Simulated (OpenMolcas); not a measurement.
**C, step by step**

We compute a series of 9 runs (ROHF/6-31G*, CASSCF(4,4)/6-31G*, CASPT2(4,4)/6-31G*, CASPT2[IPEA 0](4,4)/6-31G*, SC-NEVPT2(4,4)/6-31G*, PC-NEVPT2(4,4)/6-31G*, MC-PDFT[tPBE](4,4)/6-31G*, MC-PDFT[ftPBE](4,4)/6-31G*, and more) of C. 

Program for the calculation: OpenMolcas 26.06.

70 further runs of the same task are left out: 70 set aside as unsound or not needed.

## 1. The energy at ROHF/6-31G(d) (spherical functions) (run 1)

Contents of step1.inp:

```
&GATEWAY
 BasLib=$CurrDir
 BasisSet
 C.6-31Gs....
 C1 0.000000 0.000000 0.000000 angstrom
 End of Basis

&SEWARD

&SCF
 UHF
 Spin=3
 PrOrbitals=0

&RASSCF
 FileOrb=$Project.UnaOrb
 Spin=3
 Nactel=2 0 0
 Inactive=2
 Ras2=2
 OutOrbitals=Canonical
 OrbListing=NoCore
```

The basis set 6-31G* is read from a file made from the Basis Set Exchange's data (not shown).

Run with:

```console
$ export MOLCAS_MEM=1860
$ pymolcas step1.inp > step1.log
```

Log:

```text
--- Start Module: gateway ---
[...]
--- Stop Module: gateway /rc=_RC_ALL_IS_WELL_ ---
[...]
      Basis functions           14
[...]
--- Start Module: scf ---
[...]
       Convergence after  20 Iterations
[...]
::    Total SCF energy                                -37.6805766559
[...]
      Total spin, S                                     1.0015693819
[...]
--- Stop Module: scf /rc=_RC_ALL_IS_WELL_ ---
--- Start Module: rasscf ---
[...]
      Number of active orbitals                  2
[...]
      Spin quantum number                      1.0
[...]
      Active orbitals                            2
[...]
      Number of CSFs                             1
[...]
      Number of root(s) required                 1
[...]
      Convergence after  7 iterations
[...]
      printout of CI-coefficients larger than  0.05 for root  1
      energy=     -37.676885
      conf/sym  11     Coeff  Weight
             1  uu   1.00000 1.00000
      Natural orbitals and occupation numbers for root  1
      sym 1:   1.000000   1.000000
      ************************************************************************************************************************
      *                                                    Final results                                                     *
[...]
::    RASSCF root number  1 Total energy:    -37.67688504
[...]
      Total electronic charge=    6.000000
      Total            charge=   -0.000000
[...]
      Dipole Moment (debye):
      Origin of the operator (angstrom)=    0.0000    0.0000    0.0000
                   X=  1.1630E-13               Y=  9.0913E-14               Z= -4.9633E-15           Total=  1.4770E-13
      Quadrupole Moment (debye*angstrom):
[...]
--- Stop Module: rasscf /rc=_RC_ALL_IS_WELL_ ---
[...]
```

It took 1.4 s on 1 thread of Intel Xeon 6975P-C (Granite Rapids), shared host; peak memory 0.37 GiB.

## 2. The C atom: a single-point energy at CASSCF(4,4)/6-31G(d) (spherical functions) (run 2)

Contents of step2.inp:

```
* C CASSCF
>>> EXPORT MOLCAS_PRINT=2

&GATEWAY
  BasLib
  $CurrDir
  BasisSet
  C.6-31Gs....
  C1 0.000000 0.000000 0.000000 angstrom
  End of Basis

&SEWARD

&RASSCF
  FileOrb
  $CurrDir/step1.RasOrb
  Spin
  3
  Nactel
  4 0 0
  Inactive
  1
  Ras2
  4
  OrbListing
  NoCore
```

The basis set 6-31G* is read from a file made from the Basis Set Exchange's data (not shown).

Run with:

```console
$ export MOLCAS_MEM=1860
$ pymolcas step2.inp > step2.log
```

Log:

```text
--- Start Module: gateway ---
[...]
--- Stop Module: gateway /rc=_RC_ALL_IS_WELL_ ---
--- Start Module: seward ---
[...]
      Basis functions           14
--- Stop Module: seward /rc=_RC_ALL_IS_WELL_ ---
--- Start Module: rasscf ---
[...]
      Number of active orbitals                  4
[...]
      Spin quantum number                      1.0
[...]
      Active orbitals                            4
[...]
      Number of CSFs                            15
[...]
      Number of root(s) required                 1
[...]
      Convergence after  7 iterations
[...]
      printout of CI-coefficients larger than  0.05 for root  1
      energy=     -37.695762
      conf/sym  1111     Coeff  Weight
             1  2uu0  -0.98848 0.97710
            15  0uu2   0.15134 0.02290
      Natural orbitals and occupation numbers for root  1
      sym 1:   1.954192   1.000000   1.000000   0.045808
      ************************************************************************************************************************
      *                                                    Final results                                                     *
[...]
::    RASSCF root number  1 Total energy:    -37.69576219
[...]
      Total electronic charge=    6.000000
      Total            charge=   -0.000000
[...]
      Dipole Moment (debye):
      Origin of the operator (angstrom)=    0.0000    0.0000    0.0000
                   X=  1.2694E-13               Y=  7.2465E-14               Z= -4.4807E-15           Total=  1.4623E-13
      Quadrupole Moment (debye*angstrom):
[...]
--- Stop Module: rasscf /rc=_RC_ALL_IS_WELL_ ---
[...]
```

It took 1 s on 1 thread of Intel Xeon 6975P-C (Granite Rapids), shared host; peak memory 0.37 GiB.

Run 3 isn't shown in full; the table further down has it.

## 3. The C atom: a single-point energy at CASPT2[IPEA 0](4,4)/6-31G(d) (spherical functions) (run 4)

Contents of step4.inp:

```
* C CASPT2
&GATEWAY
BasLib = $CurrDir
BasisSet
C.6-31Gs....
C1 0.000000 0.000000 0.000000 angstrom
End of Basis
&SEWARD
&RASSCF
FileOrb = $CurrDir/step2.RasOrb
Spin = 3
Nactel = 4 0 0
Inactive = 1
Ras2 = 4
OrbListing = NoCore
&CASPT2
IPEA = 0
Imaginary = 0.1
Frozen = 1
```

The basis set 6-31G* is read from a file made from the Basis Set Exchange's data (not shown).

Run with:

```console
$ export MOLCAS_MEM=1860
$ pymolcas step4.inp > step4.log
```

Log:

```text
--- Start Module: gateway ---
[...]
--- Stop Module: gateway /rc=_RC_ALL_IS_WELL_ ---
[...]
      Basis functions           14
[...]
--- Start Module: rasscf ---
[...]
      Number of active orbitals                  4
[...]
      Spin quantum number                      1.0
[...]
      Active orbitals                            4
[...]
      Number of CSFs                            15
[...]
      Number of root(s) required                 1
[...]
      Convergence after  4 iterations
[...]
      printout of CI-coefficients larger than  0.05 for root  1
      energy=     -37.695762
      conf/sym  1111     Coeff  Weight
             1  2uu0  -0.98848 0.97710
            15  0uu2   0.15134 0.02290
      Natural orbitals and occupation numbers for root  1
      sym 1:   1.954192   1.000000   1.000000   0.045808
      ************************************************************************************************************************
      *                                                    Final results                                                     *
[...]
::    RASSCF root number  1 Total energy:    -37.69576219
[...]
      Total electronic charge=    6.000000
      Total            charge=   -0.000000
[...]
      Dipole Moment (debye):
      Origin of the operator (angstrom)=    0.0000    0.0000    0.0000
                   X=  1.2694E-13               Y=  7.2464E-14               Z= -4.4807E-15           Total=  1.4623E-13
      Quadrupole Moment (debye*angstrom):
[...]
--- Stop Module: rasscf /rc=_RC_ALL_IS_WELL_ ---
--- Start Module: caspt2 ---
[...]
 ###    WARNING: User changed nr of frozen orbitals.                         ###
 ###############################################################################
[...]
      E2 (Variational):          -0.0489500486
      Total energy:             -37.7447122404
[...]
      Reference weight:           0.98202
[...]
::    CASPT2 Root  1     Total energy:    -37.74471224
[...]
--- Stop Module: caspt2 /rc=_RC_ALL_IS_WELL_ ---
[...]
```

It took 1.1 s on 1 thread of Intel Xeon 6975P-C (Granite Rapids), shared host; peak memory 0.37 GiB.

Runs 5 to 8 aren't shown in full; the table further down has their settings and results.

## 4. The C atom: a single-point energy at MRCI(4,4)/6-31G(d) (spherical functions) (run 9)

Contents of step9.inp:

```
&GATEWAY
BasLib = $CurrDir
BasisSet
C.6-31Gs....
C1 0.000000 0.000000 0.000000 angstrom
End of Basis
&SEWARD
&RASSCF
FileOrb = $CurrDir/step2.RasOrb
Spin = 3
Nactel = 4 0 0
Inactive = 1
Ras2 = 4
OrbListing = NoCore
&MOTRA
LumOrb
Frozen = 1
&GUGA
Electrons = 4
Spin = 3
Inactive = 0
Active = 4
CIAll = 1
&MRCI
SDCI
```

The basis set 6-31G* is read from a file made from the Basis Set Exchange's data (not shown).

Run the same way, it converges to -37.75131 Eh (log not shown).

## 5. All runs side by side

```csv
run,level,active rule,inactive,energy (Eh),dipole moment (D) of the reference,wall time
1,ROHF/6-31G* (spherical functions),–,–,-37.676885,0.00,1.4 s
2,"CASSCF(4,4)/6-31G* (spherical functions)",full valence,1,-37.695762,0.00,1 s
3,"CASPT2(4,4)/6-31G* (spherical functions)",full valence,1,-37.740606,0.00,1 s
4,"CASPT2[IPEA 0](4,4)/6-31G* (spherical functions)",full valence,1,-37.744712,0.00,1.1 s
5,"SC-NEVPT2(4,4)/6-31G* (spherical functions)",full valence,1,-37.739409,0.00,1.1 s
6,"PC-NEVPT2(4,4)/6-31G* (spherical functions)",full valence,1,-37.739468,0.00,1 s
7,"MC-PDFT[tPBE](4,4)/6-31G* (spherical functions)",full valence,1,-37.781122,0.00,1.1 s
8,"MC-PDFT[ftPBE](4,4)/6-31G* (spherical functions)",full valence,1,-37.792525,0.00,1.1 s
9,"MRCI(4,4)/6-31G* (spherical functions)",full valence,1,-37.751312,0.00,1.1 s
```

## 6. What came out

```
                                     quantity         value
                  C atom, run 9: total energy  -37.75131 Eh
C atom, run 9: dipole moment (CASSCF density)        0.00 D
```

In words: Below the ROHF energy at the same shape and in the same basis (6-31G*): CASSCF(4,4) -18.9 mEh; CASPT2(4,4) -63.7 mEh; CASPT2[IPEA 0](4,4) -67.8 mEh; SC-NEVPT2(4,4) -62.5 mEh; PC-NEVPT2(4,4) -62.6 mEh; MRCI(4,4) -74.4 mEh. Active-space methods hold only the correlation inside their space unless a perturbation or CI step follows. All runs together took 10 s, the longest 1.4 s.
